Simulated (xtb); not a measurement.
**One shape, several levels: CH6AsB (SMILES CB[AsH2])**

Aim: a comparison of 3 runs (GFN2-xTB, GFN0-xTB, GFN1-xTB) of CH6AsB. 

The results are computed with xtb 6.7.1.

7 further runs of the same task are left out: 2 that didn't finish, 5 set aside as unsound or not needed.

### Step 1. The molecule

The species is CH6AsB (9 atoms), meant as a singlet with charge 0. SMILES: `CB[AsH2]`. Geometry: a GFN2-xTB relaxation, a rough one for these elements and not checked as a minimum. This is one conformer, not always the lowest.

Bond lengths: C1–B2 1.567 Å, B2–As3 2.036 Å, C1–H4 1.093 Å, C1–H5 1.088 Å, C1–H6 1.093 Å, B2–H7 1.174 Å, As3–H8 1.508 Å, As3–H9 1.507 Å. Some angles: C1–B2–As3 119.8°, C1–B2–H7 120.1°, As3–B2–H7 120.2°, B2–C1–H4 110.0°, B2–C1–H5 115.5°, B2–C1–H6 110.4°, B2–As3–H8 92.4°, B2–As3–H9 92.0°, H4–C1–H5 107.7°, H4–C1–H6 104.9°.

### Step 2. Energy and forces at GFN2-xTB (run 1)

Input file detailed.inp:

```
$chrg 0
$spin 0
$end
```

Input file input.xyz:

```xyz
9

C     -0.669400     0.978610    -0.753440
B      0.372700    -0.061900    -0.219080
As    -0.027060    -1.111450     1.478610
H     -1.622760     0.482480    -0.953920
H     -0.378410     1.512160    -1.655940
H     -0.894950     1.721140     0.016000
H      1.377420    -0.239500    -0.800340
H      0.478160    -2.398890     0.876330
H      1.364310    -0.882660     2.011790
```

Run with:

```console
$ xtb input.xyz --json --grad --gfn 2 -I detailed.inp > run.log 2> xtb.err
```

Output:

```text
* xtb version 6.7.1
[...]
          :  # basis functions                  24          :
[...]
          :  # electrons                        18          :
[...]
          :  Hamiltonian                  GFN2-xTB          :
[...]
          :  net charge                          0          :
          :  unpaired electrons                  0          :
[...]
   *** convergence criteria satisfied after 13 iterations ***
[...]
         ::                     SUMMARY                     ::
         :::::::::::::::::::::::::::::::::::::::::::::::::::::
         :: total energy              -8.763127332799 Eh    ::
         :: gradient norm              0.000657610177 Eh/a0 ::
         :: HOMO-LUMO gap              2.927828202816 eV    ::
         ::.................................................::
         :: SCC energy                -8.851673352231 Eh    ::
         :: -> isotropic ES            0.017391557025 Eh    ::
         :: -> anisotropic ES          0.001282105120 Eh    ::
         :: -> anisotropic XC          0.001994237628 Eh    ::
         :: -> dispersion             -0.004028229180 Eh    ::
         :: repulsion energy           0.088546019433 Eh    ::
         :: add. restraining           0.000000000000 Eh    ::
         :: total charge               0.000000000000 e     ::
         :::::::::::::::::::::::::::::::::::::::::::::::::::::
[...]
         9        2.0000           -0.3659636              -9.9584 (HOMO)
        10                         -0.2583679              -7.0305 (LUMO)
[...]
     #   Z          covCN         q      C6AA      α(0)
     1   6          3.680    -0.190    24.474     7.086
     2   5          2.784     0.233    17.828     7.059
     3  33          2.894     0.014   213.857    26.800
     4   1          0.924     0.051     2.308     2.376
     5   1          0.925     0.027     2.636     2.539
     6   1          0.924     0.050     2.320     2.382
     7   1          0.938    -0.102     5.630     3.710
     8   1          0.971    -0.042     3.880     3.078
     9   1          0.971    -0.041     3.859     3.070
[...]
molecular dipole:
                 x           y           z       tot (Debye)
 q only:       -0.264       0.180      -0.030
   full:       -0.049       0.459      -0.563       1.850
molecular quadrupole (traceless):
[...]
          | TOTAL ENERGY               -8.763127332799 Eh   |
          | GRADIENT NORM               0.000657610177 Eh/α |
          | HOMO-LUMO GAP               2.927828202816 eV   |
           -------------------------------------------------
[...]
```

Standard error:

```text
normal termination of xtb
```

It took 0.021 s on 1 thread of Arm Neoverse V2, shared host.

### Step 3. Energy and gradient at GFN0-xTB (run 2)

detailed.inp is that of step 2.

Input file coord:

```
$coord
     -1.264982667824      1.849304882820     -1.423795251338  c
      0.704300926648     -0.116974047114     -0.414001199383  b
     -0.051135988932     -2.100336101215      2.794167945133  as
     -3.066571965998      0.911755060609     -1.802647544803  h
     -0.715091262820      2.857568256614     -3.129273078813  h
     -1.691210395234      3.252483222138      0.030235617994  h
      2.602946558582     -0.452589406848     -1.512423406583  h
      0.903591443751     -4.533245103104      1.656023694793  h
      2.578172249088     -1.667985661162      3.801732120261  h
$end
```

Run with:

```console
$ xtb coord --gfn 0 --grad -I detailed.inp > xtb.out 2> xtb.err
```

Output:

```text
* xtb version 6.7.1
[...]
          :  # basis functions                  30          :
[...]
          :  # electrons                        18          :
[...]
 Zeroth order Hamiltonian       ...        0 min,  0.000 sec ( 15.891%)
[...]
         ::                     SUMMARY                     ::
         :::::::::::::::::::::::::::::::::::::::::::::::::::::
         :: total energy              -9.228824698539 Eh    ::
         :: gradient norm              0.014058897836 Eh/a0 ::
         :: HOMO-LUMO gap              3.599872340858 eV    ::
         ::.................................................::
         :: H0 energy                 -9.309453726072 Eh    ::
         :: repulsion energy           0.103859046422 Eh    ::
         :: electrostat energy        -0.008973081977 Eh    ::
         :: -> Gsolv                   0.000000000000 Eh    ::
         ::    -> Gsasa                0.000000000000 Eh    ::
         ::    -> Gshift               0.000000000000 Eh    ::
         :: dispersion energy         -0.001700095469 Eh    ::
         :: short-range corr.         -0.012556841443 Eh    ::
         :: add. restraining           0.000000000000 Eh    ::
         :: total charge              -0.000000000000 e     ::
         :::::::::::::::::::::::::::::::::::::::::::::::::::::
[...]
         9        2.0000           -0.4021798             -10.9439 (HOMO)
        10                         -0.2698869              -7.3440 (LUMO)
[...]
     #   Z          covCN         q      C6AA      α(0)
     1   6          3.680    -0.339    31.158     8.086
     2   5          2.784    -0.072    38.779    10.152
     3  33          2.894    -0.068   238.853    28.082
     4   1          0.924     0.115     1.654     2.011
     5   1          0.925     0.110     1.700     2.039
     6   1          0.924     0.115     1.652     2.010
     7   1          0.938     0.064     2.148     2.292
     8   1          0.971     0.037     2.479     2.460
     9   1          0.971     0.038     2.475     2.459
[...]
          | TOTAL ENERGY               -9.228824698539 Eh   |
          | GRADIENT NORM               0.014058897836 Eh/α |
          | HOMO-LUMO GAP               3.599872340858 eV   |
           -------------------------------------------------
[...]
```

Standard error:

```text
normal termination of xtb
```

It took 0.022 s on 1 thread of Arm Neoverse V2, shared host.

### Step 4. Energy and gradient at GFN1-xTB (run 3)

coord is that of step 3.

Run with:

```console
$ xtb --grad --chrg 0 --gfn1 --json -P 1 -- coord > xtb.out
```

Output:

```text
* xtb version 6.7.1
[...]
          :  # basis functions                  30          :
[...]
          :  # electrons                        18          :
[...]
          :  Hamiltonian                  GFN1-xTB          :
[...]
          :  net charge                          0          :
          :  unpaired electrons                  0          :
[...]
   *** convergence criteria satisfied after 11 iterations ***
[...]
         ::                     SUMMARY                     ::
         :::::::::::::::::::::::::::::::::::::::::::::::::::::
         :: total energy              -9.092904988215 Eh    ::
         :: gradient norm              0.017931336395 Eh/a0 ::
         :: HOMO-LUMO gap              2.866041216836 eV    ::
         ::.................................................::
         :: SCC energy                -9.185482354123 Eh    ::
         :: -> electrostatic           0.002309082521 Eh    ::
         :: repulsion energy           0.094997169820 Eh    ::
         :: dispersion energy         -0.002419803912 Eh    ::
         :: halogen bond corr.         0.000000000000 Eh    ::
         :: add. restraining           0.000000000000 Eh    ::
         :: total charge              -0.000000000000 e     ::
         :::::::::::::::::::::::::::::::::::::::::::::::::::::
[...]
         9        2.0000           -0.3889206             -10.5831 (HOMO)
        10                         -0.2835955              -7.7170 (LUMO)
[...]
     #   Z sym  total        # sym  WBO       # sym  WBO       # sym  WBO
 ---------------------------------------------------------------------------
     1   6      3.976 --     2      1.073     5      0.983     6      0.959
                             4      0.956
     2   5      3.138 --     1      1.073     3      0.990     7      0.953
     3  33      2.957 --     2      0.990     8      0.973     9      0.971
     4   1      1.003 --     1      0.956
     5   1      1.008 --     1      0.983
     6   1      1.003 --     1      0.959
     7   1      0.994 --     2      0.953
     8   1      1.004 --     3      0.973
     9   1      1.004 --     3      0.971
 ---------------------------------------------------------------------------
[...]
          | TOTAL ENERGY               -9.092904988215 Eh   |
          | GRADIENT NORM               0.017931336395 Eh/α |
          | HOMO-LUMO GAP               2.866041216836 eV   |
           -------------------------------------------------
[...]
```

Standard error:

```text
normal termination of xtb
```

Wall time 0.017 s (1 thread of Arm Neoverse V2, shared host).

### Step 5. All runs side by side

| run | level | energy (Eh) | dipole moment (D) | HOMO energy (eV) | LUMO energy (eV) | wall time |
| --- | --- | --- | --- | --- | --- | --- |
| 1 | GFN2-xTB | -8.763127 | 1.85 | -9.96 | -7.03 | 0.021 s |
| 2 | GFN0-xTB | -9.228825 | 2.55 | -10.94 | -7.34 | 0.022 s |
| 3 | GFN1-xTB | -9.092905 | 1.18 | -10.58 | -7.72 | 0.017 s |

### Step 6. Outcome

| quantity | value |
| --- | --- |
| run 3: total energy | -9.09290 Eh |
| run 3: dipole moment | 1.18 D |
| run 3: HOMO energy | -10.58 eV |
| run 3: LUMO energy | -7.72 eV |
| run 3: HOMO–LUMO gap | 2.87 eV |
| run 3: dispersion energy | -6.35 kJ/mol |
| run 3: largest force on an atom | 0.590 eV/Å |

What this shows: The dipole moment (its size) runs from 1.18 D (GFN1-xTB) to 2.55 D (GFN0-xTB). The HOMO–LUMO gap runs from 2.87 eV (GFN1-xTB) to 3.60 eV (GFN0-xTB). Force-field and semi-empirical energies have zeros of their own, so their totals don't compare. All runs together took 0.06 s, the longest 0.022 s.
